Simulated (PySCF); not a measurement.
# C2H8BOP: core binding energies at several levels of theory, part 2 of 3

PySCF 2.14.0. Atoms count from 0.

## (6) Core-electron binding energies: PBE, X2C

The job: settings as JSON, then the geometry in Å.

```
{"job": {"kind": "xps", "xc": "PBE"}, "charge": 0, "multiplicity": 1}
C     -2.036240    -0.535619    -0.554711
C     -0.647121    -0.434530     0.025538
O     -0.171452     0.891247    -0.118959
B      1.127198     1.233541    -0.098123
P      2.565822    -0.046731     0.027493
H     -2.026726    -0.301078    -1.629381
H     -2.715979     0.170875    -0.056367
H     -2.433062    -1.553203    -0.424573
H      0.039962    -1.137249    -0.480435
H     -0.652623    -0.694721     1.098414
H      1.379280     2.404530    -0.274594
H      3.469419     0.786405     0.743965
H      2.110587    -0.789871     1.156497
```

Method: delta-SCF UKS PBE, pcX-2 on the ionised atom, pcseg-1 elsewhere, spin-free X2C.

Output:

```text
ground state, core basis on atom 0 (C), 145 functions
  cycle   1  E = -522.79336148  |g| = 6.27e-01
  cycle   2  E = -522.44350534  |g| = 1.43e+00
  cycle   3  E = -522.86907369  |g| = 2.33e-01
  cycle   4  E = -522.88174005  |g| = 5.55e-02
  cycle   5  E = -522.88241863  |g| = 1.57e-02
  cycle   6  E = -522.88248434  |g| = 4.28e-03
  cycle   7  E = -522.88249065  |g| = 1.14e-03
  cycle   8  E = -522.88249111  |g| = 2.97e-04
  E(ground) = -522.88261103 Eh
hole in C 1s of atom 0
  cycle   1  E = -511.67114059  |g| = 1.52e+00
  cycle   2  E = -508.80038336  |g| = 2.43e+00
  cycle   3  E = -512.02277912  |g| = 5.29e-01
  cycle   4  E = -512.19228600  |g| = 2.03e-01
  cycle   5  E = -512.21344843  |g| = 9.53e-02
  cycle   6  E = -512.21833418  |g| = 3.72e-02
  cycle   7  E = -512.21889428  |g| = 1.34e-02
  cycle   8  E = -512.21896334  |g| = 3.53e-03
  cycle   9  E = -512.21896742  |g| = 9.93e-04
  cycle  10  E = -512.21896933  |g| = 2.64e-04
  E(ion) = -512.21906549 Eh   <S^2> = 0.7602   hole on atom = 1.000   binding energy = 290.170 eV
ground state, core basis on atom 1 (C), 145 functions
  cycle   1  E = -522.88438554  |g| = 7.34e-02
  cycle   2  E = -522.88428202  |g| = 2.83e-02
  cycle   3  E = -522.88420776  |g| = 3.28e-02
  cycle   4  E = -522.88446143  |g| = 5.38e-03
  cycle   5  E = -522.88446617  |g| = 8.63e-04
  cycle   6  E = -522.88446633  |g| = 1.57e-04
  E(ground) = -522.88469660 Eh
hole in C 1s of atom 1
  cycle   1  E = -511.61265959  |g| = 1.52e+00
  cycle   2  E = -508.53180320  |g| = 2.75e+00
  cycle   3  E = -511.62275619  |g| = 1.07e+00
  cycle   4  E = -512.04010639  |g| = 5.90e-01
  cycle   5  E = -512.15750680  |g| = 1.52e-01
  cycle   6  E = -512.16726926  |g| = 4.22e-02
  cycle   7  E = -512.16848845  |g| = 1.14e-02
  cycle   8  E = -512.16856377  |g| = 3.94e-03
  cycle   9  E = -512.16857375  |g| = 1.18e-03
  cycle  10  E = -512.16857606  |g| = 3.39e-04
  E(ion) = -512.16861438 Eh   <S^2> = 0.7629   hole on atom = 1.000   binding energy = 291.599 eV
ground state, core basis on atom 2 (O), 145 functions
  cycle   1  E = -522.91084904  |g| = 1.16e-01
  cycle   2  E = -522.90951876  |g| = 9.49e-02
  cycle   3  E = -522.90955094  |g| = 9.42e-02
  cycle   4  E = -522.91112022  |g| = 6.66e-03
  cycle   5  E = -522.91112953  |g| = 9.16e-04
  cycle   6  E = -522.91113003  |g| = 2.21e-04
  E(ground) = -522.91076396 Eh
hole in O 1s of atom 2
  cycle   1  E = -502.31490692  |g| = 2.26e+00
  cycle   2  E = -500.80105867  |g| = 2.72e+00
  cycle   3  E = -502.88207360  |g| = 6.38e-01
  cycle   4  E = -502.78263901  |g| = 6.76e-01
  cycle   5  E = -503.13817607  |g| = 1.29e-01
  cycle   6  E = -503.14679024  |g| = 6.89e-02
  cycle   7  E = -503.14927013  |g| = 1.64e-02
  cycle   8  E = -503.14938640  |g| = 2.19e-03
  cycle   9  E = -503.14939022  |g| = 4.72e-04
  E(ion) = -503.14907454 Eh   <S^2> = 0.7568   hole on atom = 1.000   binding energy = 537.743 eV
ground state, core basis on atom 3 (B), 145 functions
  cycle   1  E = -522.87837308  |g| = 8.39e-02
  cycle   2  E = -522.87510130  |g| = 1.45e-01
  cycle   3  E = -522.87896500  |g| = 2.76e-02
  cycle   4  E = -522.87908810  |g| = 9.18e-03
  cycle   5  E = -522.87911689  |g| = 9.71e-04
  cycle   6  E = -522.87911753  |g| = 2.28e-04
  E(ground) = -522.87894792 Eh
hole in B 1s of atom 3
  cycle   1  E = -515.26774319  |g| = 1.18e+00
  cycle   2  E = -513.24588952  |g| = 2.14e+00
  cycle   3  E = -515.55802354  |g| = 4.76e-01
  cycle   4  E = -515.55006699  |g| = 5.14e-01
  cycle   5  E = -515.66564606  |g| = 2.57e-01
  cycle   6  E = -515.69722509  |g| = 3.87e-02
  cycle   7  E = -515.69787002  |g| = 1.88e-02
  cycle   8  E = -515.69813964  |g| = 6.13e-03
  cycle   9  E = -515.69815926  |g| = 1.73e-03
  cycle  10  E = -515.69816166  |g| = 7.81e-04
  cycle  11  E = -515.69816317  |g| = 3.05e-04
  E(ion) = -515.69805461 Eh   <S^2> = 0.7844   hole on atom = 1.000   binding energy = 195.402 eV
ground state, core basis on atom 4 (P), 156 functions
  cycle   1  E = -522.97740302  |g| = 3.10e-01
  cycle   2  E = -522.97737518  |g| = 4.61e-02
  cycle   3  E = -522.97676432  |g| = 6.65e-02
  cycle   4  E = -522.97755072  |g| = 2.21e-02
  cycle   5  E = -522.97763889  |g| = 3.05e-03
  cycle   6  E = -522.97764221  |g| = 6.75e-04
  cycle   7  E = -522.97764182  |g| = 1.23e-04
  E(ground) = -522.97785676 Eh
hole in P 1s of atom 4
  cycle   1  E = -442.96584850  |g| = 4.79e+00
  cycle   2  E = -440.74843375  |g| = 2.95e+00
  cycle   3  E = -430.11824351  |g| = 3.09e+00
  cycle   4  E = -443.87013372  |g| = 6.82e-01
  cycle   5  E = -443.81920402  |g| = 7.05e-01
  cycle   6  E = -444.09921482  |g| = 1.75e-01
  cycle   7  E = -444.10548001  |g| = 1.32e-01
  cycle   8  E = -444.11265574  |g| = 1.71e-02
  cycle   9  E = -444.11279730  |g| = 4.93e-03
  cycle  10  E = -444.11280881  |g| = 1.18e-03
  cycle  11  E = -444.11280931  |g| = 3.56e-04
  E(ion) = -444.11308226 Eh   <S^2> = 0.7513   hole on atom = 1.000   binding energy = 2146.020 eV
hole in P 2p of atom 4
  cycle   1  E = -517.61291180  |g| = 1.37e+00
  cycle   2  E = -516.44024845  |g| = 1.84e+00
  cycle   3  E = -517.76212711  |g| = 6.58e-01
  cycle   4  E = -517.93041733  |g| = 4.02e-01
  cycle   5  E = -517.98107031  |g| = 1.55e-01
  cycle   6  E = -517.99196167  |g| = 4.39e-02
  cycle   7  E = -517.99290557  |g| = 8.17e-03
  cycle   8  E = -517.99294211  |g| = 3.01e-03
  cycle   9  E = -517.99294778  |g| = 9.81e-04
  cycle  10  E = -517.99294759  |g| = 2.28e-04
  E(ion) = -517.99324629 Eh   <S^2> = 0.7516   hole on atom = 1.002   binding energy = 135.638 eV
  2p3/2 = 135.414 eV   2p1/2 = 136.306 eV
```

Wall time 21 s (1 thread of Arm Neoverse V1, shared host); peak memory 0.58 GiB.

The holes in one table. −ε is the ground-state orbital energy:

```tsv
hole	stands for	environment	ΔSCF (eV; 2p as the shell's mean)	−ε (eV)	⟨S²⟩
C1s on C0	C0	methyl carbon	290.17	269.2	0.760
C1s on C1	C1	sp3 CH2 bonded to O	291.60	270.8	0.763
O1s on O2	O2	oxygen bonded to C, B	537.74	511.4	0.757
B1s on B3	B3	boron bonded to O, P, H	195.40	177.7	0.784
P1s on P4	P4	phosphorus bonded to B, 2 H	2146.02	2081.1	0.751
P2p on P4	P4	phosphorus bonded to B, 2 H	135.71	122.5	0.752
```

With the spin-orbit splitting: P4 2p3/2 135.41, 2p1/2 136.31 eV. The table gives each 2p level as the mean over the whole 2p shell (two parts 2p3/2, one part 2p1/2), which differs a little from the single hole in the log.

## (7) Core holes by ΔSCF: HF, X2C

The job, as its differences from that of step 6:

```diff
@@ -1,2 +1,2 @@
-{"job": {"kind": "xps", "xc": "PBE"}, "charge": 0, "multiplicity": 1}
+{"job": {"kind": "xps", "xc": "HF"}, "charge": 0, "multiplicity": 1}
 C     -2.036240    -0.535619    -0.554711
```

Method: delta-SCF UKS HF, pcX-2 on the ionised atom, pcseg-1 elsewhere, spin-free X2C.

Output:

```text
ground state, core basis on atom 0 (C), 145 functions
  cycle   1  E = -521.39760836  |g| = 5.28e-01
  cycle   2  E = -521.46742613  |g| = 2.72e-01
  cycle   3  E = -521.48233479  |g| = 7.28e-02
  cycle   4  E = -521.48405455  |g| = 1.64e-02
  cycle   5  E = -521.48416699  |g| = 4.20e-03
  cycle   6  E = -521.48418038  |g| = 1.35e-03
  cycle   7  E = -521.48418195  |g| = 3.89e-04
  E(ground) = -521.48418195 Eh
hole in C 1s of atom 0
  cycle   1  E = -510.25103557  |g| = 1.49e+00
  cycle   2  E = -510.62302535  |g| = 7.22e-01
  cycle   3  E = -510.79123706  |g| = 9.72e-02
  cycle   4  E = -510.79517357  |g| = 2.21e-02
  cycle   5  E = -510.79569084  |g| = 1.52e-02
  cycle   6  E = -510.79605496  |g| = 8.29e-03
  cycle   7  E = -510.79621736  |g| = 2.51e-03
  cycle   8  E = -510.79623033  |g| = 7.93e-04
  cycle   9  E = -510.79623135  |g| = 2.61e-04
  E(ion) = -510.79623135 Eh   <S^2> = 0.7846   hole on atom = 1.000   binding energy = 290.834 eV
ground state, core basis on atom 1 (C), 145 functions
  cycle   1  E = -521.48759531  |g| = 2.82e-02
  cycle   2  E = -521.48767991  |g| = 4.75e-03
  cycle   3  E = -521.48768470  |g| = 1.76e-03
  cycle   4  E = -521.48768550  |g| = 2.80e-04
  E(ground) = -521.48768550 Eh
hole in C 1s of atom 1
  cycle   1  E = -510.18644099  |g| = 1.49e+00
  cycle   2  E = -510.51931904  |g| = 8.08e-01
  cycle   3  E = -510.73069512  |g| = 1.27e-01
  cycle   4  E = -510.73738073  |g| = 3.41e-02
  cycle   5  E = -510.73815468  |g| = 1.90e-02
  cycle   6  E = -510.73869434  |g| = 1.18e-02
  cycle   7  E = -510.73908364  |g| = 5.06e-03
  cycle   8  E = -510.73916079  |g| = 1.83e-03
  cycle   9  E = -510.73916862  |g| = 9.28e-04
  cycle  10  E = -510.73917075  |g| = 3.94e-04
  E(ion) = -510.73917075 Eh   <S^2> = 0.7975   hole on atom = 1.000   binding energy = 292.482 eV
ground state, core basis on atom 2 (O), 145 functions
  cycle   1  E = -521.51691022  |g| = 3.70e-02
  cycle   2  E = -521.51702317  |g| = 8.05e-03
  cycle   3  E = -521.51703285  |g| = 4.67e-03
  cycle   4  E = -521.51703640  |g| = 5.11e-04
  cycle   5  E = -521.51703652  |g| = 2.19e-04
  E(ground) = -521.51703652 Eh
hole in O 1s of atom 2
  cycle   1  E = -500.92548315  |g| = 2.21e+00
  cycle   2  E = -501.44766511  |g| = 1.18e+00
  cycle   3  E = -501.74719095  |g| = 1.06e-01
  cycle   4  E = -501.75061905  |g| = 2.08e-02
  cycle   5  E = -501.75099802  |g| = 1.01e-02
  cycle   6  E = -501.75110796  |g| = 3.71e-03
  cycle   7  E = -501.75112478  |g| = 1.11e-03
  cycle   8  E = -501.75112633  |g| = 3.27e-04
  E(ion) = -501.75112633 Eh   <S^2> = 0.7685   hole on atom = 1.000   binding energy = 537.858 eV
ground state, core basis on atom 3 (B), 145 functions
  cycle   1  E = -521.48059448  |g| = 4.49e-02
  cycle   2  E = -521.48080909  |g| = 2.72e-02
  cycle   3  E = -521.48093636  |g| = 3.15e-03
  cycle   4  E = -521.48093884  |g| = 4.25e-04
  E(ground) = -521.48093884 Eh
hole in B 1s of atom 3
  cycle   1  E = -513.84416604  |g| = 1.15e+00
  cycle   2  E = -514.08484114  |g| = 5.89e-01
  cycle   3  E = -514.23976502  |g| = 1.50e-01
  cycle   4  E = -514.25105151  |g| = 3.89e-02
  cycle   5  E = -514.25220630  |g| = 1.84e-02
  cycle   6  E = -514.25287336  |g| = 1.11e-02
  cycle   7  E = -514.25325555  |g| = 7.12e-03
  cycle   8  E = -514.25345751  |g| = 5.36e-03
  cycle   9  E = -514.25363179  |g| = 3.69e-03
  cycle  10  E = -514.25374485  |g| = 2.07e-03
  cycle  11  E = -514.25377464  |g| = 1.15e-03
  cycle  12  E = -514.25378288  |g| = 5.60e-04
  cycle  13  E = -514.25378471  |g| = 3.59e-04
  E(ion) = -514.25378471 Eh   <S^2> = 0.8314   hole on atom = 1.000   binding energy = 196.661 eV
ground state, core basis on atom 4 (P), 156 functions
  cycle   1  E = -521.57901442  |g| = 8.38e-02
  cycle   2  E = -521.57918211  |g| = 7.49e-03
  cycle   3  E = -521.57919119  |g| = 2.71e-03
  cycle   4  E = -521.57919289  |g| = 1.06e-03
  cycle   5  E = -521.57919330  |g| = 3.18e-04
  E(ground) = -521.57919330 Eh
hole in P 1s of atom 4
  cycle   1  E = -441.43220144  |g| = 4.68e+00
  cycle   2  E = -442.42691415  |g| = 1.06e+00
  cycle   3  E = -442.53977400  |g| = 1.02e-01
  cycle   4  E = -442.54232673  |g| = 2.85e-02
  cycle   5  E = -442.54263373  |g| = 8.39e-03
  cycle   6  E = -442.54268048  |g| = 3.14e-03
  cycle   7  E = -442.54269792  |g| = 1.71e-03
  cycle   8  E = -442.54270709  |g| = 7.68e-04
  cycle   9  E = -442.54270909  |g| = 2.91e-04
  E(ion) = -442.54270909 Eh   <S^2> = 0.7547   hole on atom = 1.000   binding energy = 2150.692 eV
hole in P 2p of atom 4
  cycle   1  E = -516.21427919  |g| = 1.34e+00
  cycle   2  E = -516.54267672  |g| = 4.55e-01
  cycle   3  E = -516.58052617  |g| = 3.49e-02
  cycle   4  E = -516.58114464  |g| = 2.13e-02
  cycle   5  E = -516.58138938  |g| = 8.05e-03
  cycle   6  E = -516.58150881  |g| = 4.52e-03
  cycle   7  E = -516.58156863  |g| = 2.09e-03
  cycle   8  E = -516.58158415  |g| = 6.78e-04
  cycle   9  E = -516.58158539  |g| = 2.28e-04
  E(ion) = -516.58158539 Eh   <S^2> = 0.7648   hole on atom = 1.002   binding energy = 135.992 eV
  2p3/2 = 135.698 eV   2p1/2 = 136.549 eV
```

Wall time 21 s (1 thread of Arm Neoverse V1, shared host); peak memory 0.65 GiB.

Binding energies by hole, beside the orbital energy of the ground state; the difference holds orbital relaxation and, for a density functional, its self-interaction error:

```tsv
hole	stands for	environment	ΔSCF (eV; 2p as the shell's mean)	−ε (eV)	⟨S²⟩
C1s on C0	C0	methyl carbon	290.83	305.7	0.785
C1s on C1	C1	sp3 CH2 bonded to O	292.48	307.5	0.797
O1s on O2	O2	oxygen bonded to C, B	537.86	560.3	0.768
B1s on B3	B3	boron bonded to O, P, H	196.66	207.8	0.831
P1s on P4	P4	phosphorus bonded to B, 2 H	2150.69	2180.9	0.755
P2p on P4	P4	phosphorus bonded to B, 2 H	135.98	146.0	0.765
```

With the spin-orbit splitting: P4 2p3/2 135.70, 2p1/2 136.55 eV. The table gives each 2p level as the mean over the whole 2p shell (two parts 2p3/2, one part 2p1/2), which differs a little from the single hole in the log.

## (8) Core holes by ΔSCF: SCAN, X2C

The job, as its differences from that of step 7:

```diff
@@ -1,2 +1,2 @@
-{"job": {"kind": "xps", "xc": "HF"}, "charge": 0, "multiplicity": 1}
+{"job": {"kind": "xps", "basis": "pcX-1"}, "charge": 0, "multiplicity": 1}
 C     -2.036240    -0.535619    -0.554711
```

Method: delta-SCF UKS SCAN, pcX-1 on the ionised atom, pcseg-1 elsewhere, spin-free X2C.

Output:

```text
ground state, core basis on atom 0 (C), 124 functions
  cycle   1  E = -523.10996398  |g| = 5.79e-01
  cycle   2  E = -522.92189883  |g| = 1.12e+00
  cycle   3  E = -523.17617116  |g| = 1.79e-01
  cycle   4  E = -523.18358832  |g| = 3.91e-02
  cycle   5  E = -523.18395826  |g| = 1.09e-02
  cycle   6  E = -523.18398564  |g| = 3.53e-03
  cycle   7  E = -523.18398984  |g| = 1.30e-03
  cycle   8  E = -523.18398799  |g| = 3.46e-04
  E(ground) = -523.21465764 Eh
hole in C 1s of atom 0
  cycle   1  E = -511.93944652  |g| = 1.50e+00
  cycle   2  E = -510.72670268  |g| = 1.92e+00
  cycle   3  E = -512.38650467  |g| = 4.31e-01
  cycle   4  E = -512.47824745  |g| = 1.39e-01
  cycle   5  E = -512.48832702  |g| = 6.55e-02
  cycle   6  E = -512.49039308  |g| = 2.28e-02
  cycle   7  E = -512.49057567  |g| = 9.59e-03
  cycle   8  E = -512.49062235  |g| = 3.57e-03
  cycle   9  E = -512.49063090  |g| = 1.48e-03
  cycle  10  E = -512.49063329  |g| = 5.96e-04
  cycle  11  E = -512.49063360  |g| = 2.36e-04
  E(ion) = -512.52029547 Eh   <S^2> = 0.7667   hole on atom = 1.000   binding energy = 291.008 eV
ground state, core basis on atom 1 (C), 124 functions
  cycle   1  E = -523.18366611  |g| = 4.61e-02
  cycle   2  E = -523.18337032  |g| = 5.63e-02
  cycle   3  E = -523.18413836  |g| = 2.92e-03
  cycle   4  E = -523.18413899  |g| = 2.12e-03
  cycle   5  E = -523.18413993  |g| = 4.80e-04
  E(ground) = -523.21439762 Eh
hole in C 1s of atom 1
  cycle   1  E = -511.87686746  |g| = 1.50e+00
  cycle   2  E = -509.35806744  |g| = 2.48e+00
  cycle   3  E = -511.97798869  |g| = 9.78e-01
  cycle   4  E = -512.34275261  |g| = 4.95e-01
  cycle   5  E = -512.42783487  |g| = 1.27e-01
  cycle   6  E = -512.43383251  |g| = 3.50e-02
  cycle   7  E = -512.43464006  |g| = 9.27e-03
  cycle   8  E = -512.43470208  |g| = 4.59e-03
  cycle   9  E = -512.43471776  |g| = 2.38e-03
  cycle  10  E = -512.43472432  |g| = 1.10e-03
  cycle  11  E = -512.43472704  |g| = 2.95e-04
  E(ion) = -512.46416300 Eh   <S^2> = 0.7742   hole on atom = 1.000   binding energy = 292.529 eV
ground state, core basis on atom 2 (O), 124 functions
  cycle   1  E = -523.18655928  |g| = 3.87e-02
  cycle   2  E = -523.18623293  |g| = 4.93e-02
  cycle   3  E = -523.18682121  |g| = 1.14e-02
  cycle   4  E = -523.18683491  |g| = 7.77e-03
  cycle   5  E = -523.18684485  |g| = 5.71e-04
  cycle   6  E = -523.18684506  |g| = 1.61e-04
  E(ground) = -523.21461820 Eh
hole in O 1s of atom 2
  cycle   1  E = -502.56118782  |g| = 2.23e+00
  cycle   2  E = -501.63674615  |g| = 2.35e+00
  cycle   3  E = -503.19613424  |g| = 5.66e-01
  cycle   4  E = -503.20574804  |g| = 4.68e-01
  cycle   5  E = -503.37945992  |g| = 9.01e-02
  cycle   6  E = -503.38456684  |g| = 3.29e-02
  cycle   7  E = -503.38512389  |g| = 9.53e-03
  cycle   8  E = -503.38516699  |g| = 1.71e-03
  cycle   9  E = -503.38516937  |g| = 5.38e-04
  cycle  10  E = -503.38516884  |g| = 2.09e-04
  E(ion) = -503.41435960 Eh   <S^2> = 0.7619   hole on atom = 1.000   binding energy = 538.792 eV
ground state, core basis on atom 3 (B), 124 functions
  cycle   1  E = -523.18349921  |g| = 3.62e-02
  cycle   2  E = -523.18303674  |g| = 5.72e-02
  cycle   3  E = -523.18367962  |g| = 1.01e-02
  cycle   4  E = -523.18369195  |g| = 4.29e-03
  cycle   5  E = -523.18370017  |g| = 4.66e-04
  E(ground) = -523.21535443 Eh
hole in B 1s of atom 3
  cycle   1  E = -515.55394466  |g| = 1.17e+00
  cycle   2  E = -514.02876194  |g| = 1.85e+00
  cycle   3  E = -515.81354638  |g| = 4.81e-01
  cycle   4  E = -515.86838857  |g| = 4.24e-01
  cycle   5  E = -515.95489107  |g| = 1.82e-01
  cycle   6  E = -515.96931224  |g| = 3.64e-02
  cycle   7  E = -515.97009179  |g| = 1.26e-02
  cycle   8  E = -515.97024475  |g| = 5.85e-03
  cycle   9  E = -515.97028646  |g| = 3.80e-03
  cycle  10  E = -515.97030814  |g| = 1.70e-03
  cycle  11  E = -515.97031448  |g| = 1.07e-03
  cycle  12  E = -515.97031588  |g| = 2.41e-04
  E(ion) = -516.00246659 Eh   <S^2> = 0.8117   hole on atom = 1.000   binding energy = 196.273 eV
ground state, core basis on atom 4 (P), 136 functions
  cycle   1  E = -523.29935927  |g| = 2.12e-01
  cycle   2  E = -523.29930375  |g| = 3.32e-02
  cycle   3  E = -523.29895901  |g| = 5.08e-02
  cycle   4  E = -523.29964640  |g| = 9.21e-03
  cycle   5  E = -523.29966347  |g| = 3.74e-03
  cycle   6  E = -523.29966552  |g| = 5.94e-04
  cycle   7  E = -523.29966553  |g| = 8.30e-05
  E(ground) = -523.29978712 Eh
hole in P 1s of atom 4
  cycle   1  E = -443.15469145  |g| = 4.71e+00
  cycle   2  E = -443.37027211  |g| = 2.12e+00
  cycle   3  E = -443.79458894  |g| = 9.64e-01
  cycle   4  E = -444.18411106  |g| = 5.14e-01
  cycle   5  E = -444.27258633  |g| = 2.29e-01
  cycle   6  E = -444.29467720  |g| = 3.96e-02
  cycle   7  E = -444.29545799  |g| = 1.41e-02
  cycle   8  E = -444.29557776  |g| = 3.46e-03
  cycle   9  E = -444.29558407  |g| = 1.35e-03
  cycle  10  E = -444.29558559  |g| = 3.17e-04
  E(ion) = -444.29749924 Eh   <S^2> = 0.7519   hole on atom = 1.000   binding energy = 2149.762 eV
hole in P 2p of atom 4
  cycle   1  E = -517.88864307  |g| = 1.38e+00
  cycle   2  E = -517.80158475  |g| = 1.16e+00
  cycle   3  E = -518.18835735  |g| = 4.14e-01
  cycle   4  E = -518.25496748  |g| = 1.98e-01
  cycle   5  E = -518.26849080  |g| = 5.48e-02
  cycle   6  E = -518.27007216  |g| = 1.30e-02
  cycle   7  E = -518.27015929  |g| = 4.45e-03
  cycle   8  E = -518.27017079  |g| = 1.63e-03
  cycle   9  E = -518.27017178  |g| = 5.65e-04
  cycle  10  E = -518.27017195  |g| = 2.63e-04
  E(ion) = -518.28185846 Eh   <S^2> = 0.7532   hole on atom = 1.002   binding energy = 136.545 eV
  2p3/2 = 136.322 eV   2p1/2 = 137.210 eV
```

Run time: 28 s. Hardware: 1 thread of Arm Neoverse V1, shared host; peak memory 0.51 GiB.

Binding energies by hole, beside the orbital energy of the ground state; the difference holds orbital relaxation and, for a density functional, its self-interaction error:

```tsv
hole	stands for	environment	ΔSCF (eV; 2p as the shell's mean)	−ε (eV)	⟨S²⟩
C1s on C0	C0	methyl carbon	291.01	273.6	0.767
C1s on C1	C1	sp3 CH2 bonded to O	292.53	275.3	0.774
O1s on O2	O2	oxygen bonded to C, B	538.79	517.2	0.762
B1s on B3	B3	boron bonded to O, P, H	196.27	180.7	0.812
P1s on P4	P4	phosphorus bonded to B, 2 H	2149.76	2092.4	0.752
P2p on P4	P4	phosphorus bonded to B, 2 H	136.62	125.4	0.753
```

With the spin-orbit splitting: P4 2p3/2 136.32, 2p1/2 137.21 eV. The table gives each 2p level as the mean over the whole 2p shell (two parts 2p3/2, one part 2p1/2), which differs a little from the single hole in the log.

(Part 2 of 3 ends here.)
